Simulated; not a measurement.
This session for a ladder of methods at one geometry of H6N2SeSi, SMILES N[SiH](N)[SeH] with the Python package of the program (0.2.0) holds a mistake.

Input file `h6n2sesi.xyz`:
```text
10

N    -1.31240    0.77790   -0.00580
Si    0.20320   -0.00790    0.22050
N    -0.10880   -1.74620    0.49550
Se    1.57340    0.26810   -1.64310
H    -1.78220    0.41550   -0.90210
H    -1.14480    1.83980   -0.22340
H     0.92330    0.58070    1.38550
H     0.89640   -2.16020    0.68750
H    -0.61800   -1.80410    1.43880
H     1.45300    1.78530   -1.45040
```

Notebook, run cell by cell (the value of a cell's last expression is shown):

In [1]:
```python
import dft as az
```

In [2]:
```python
h6n2sesi = az.Crystal.molecule_from_extxyz("h6n2sesi.xyz")

setup = (
    h6n2sesi.calculation()
    .basis(gaussian="def2-SVP")
    .spin("collinear", total=3)
)
```

In [3]:
```python
methods = ["mp2", "ccsd", "ccsd_t"]
batch = az.Session.batch([setup.correlation(m).input() for m in methods])
reports = sorted(batch.plan().execute().molecular_reports, key=lambda each: each["member"])
print(f"Hartree-Fock reference {reports[0]['reference_energy_ev'] / 27.211386246:.6f} Ha")
best = reports[-1]["free_energy_ev"] - reports[-1]["reference_energy_ev"]
for method, each in zip(methods, reports):
    gained = each["free_energy_ev"] - each["reference_energy_ev"]
    print(f"{method:8s} total {each['free_energy_ev'] / 27.211386246:.6f} Ha  correlation {gained:9.4f} eV  ({100 * gained / best:.1f} % of the last)")
```
```text
Traceback (most recent call last):
  File "<cell 3>", line 2, in <module>
    batch = az.Session.batch([setup.correlation(m).input() for m in methods])
dft.GaussianBasisError: member 0 of the batch: a molecule whose nuclei and cores have a total charge of 68 cannot have a net charge of 0 together with 3 unpaired electrons
```

Find the fault and give the corrected session.

The fault: the count of unpaired electrons doesn't fit the count of electrons. The change:

```diff
--- before
+++ after
@@
 
-setup = (
-    h6n2sesi.calculation()
-    .basis(gaussian="def2-SVP")
-    .spin("collinear", total=3)
-)
+setup = h6n2sesi.calculation().basis(gaussian="def2-SVP")
```

The cells in order, each with its output:

(earlier cells as before)

```python
h6n2sesi = az.Crystal.molecule_from_extxyz("h6n2sesi.xyz")

setup = h6n2sesi.calculation().basis(gaussian="def2-SVP")
```

```python
methods = ["mp2", "ccsd", "ccsd_t"]
batch = az.Session.batch([setup.correlation(m).input() for m in methods])
reports = sorted(batch.plan().execute().molecular_reports, key=lambda each: each["member"])
print(f"Hartree-Fock reference {reports[0]['reference_energy_ev'] / 27.211386246:.6f} Ha")
best = reports[-1]["free_energy_ev"] - reports[-1]["reference_energy_ev"]
for method, each in zip(methods, reports):
    gained = each["free_energy_ev"] - each["reference_energy_ev"]
    print(f"{method:8s} total {each['free_energy_ev'] / 27.211386246:.6f} Ha  correlation {gained:9.4f} eV  ({100 * gained / best:.1f} % of the last)")
```

    Hartree-Fock reference -2800.749600 Ha
    mp2      total -2801.436921 Ha  correlation  -18.7030 eV  (92.3 % of the last)
    ccsd     total -2801.474676 Ha  correlation  -19.7303 eV  (97.3 % of the last)
    ccsd_t   total -2801.494590 Ha  correlation  -20.2722 eV  (100.0 % of the last)

What to keep in mind:
- Total energies depend on the basis set; only differences at equal settings carry meaning.
- The geometry is a force-field or estimated start, not a minimum of this method, and the basis set is short of its limit. A lower total doesn't mark the better method: functionals have no common bound, and MP2 and coupled cluster aren't variational.
- Inner cores stay frozen; a filled d shell under the valence of the heavier atoms is correlated with it.

(Lines on the test bed's own set-up are left out of the output.)
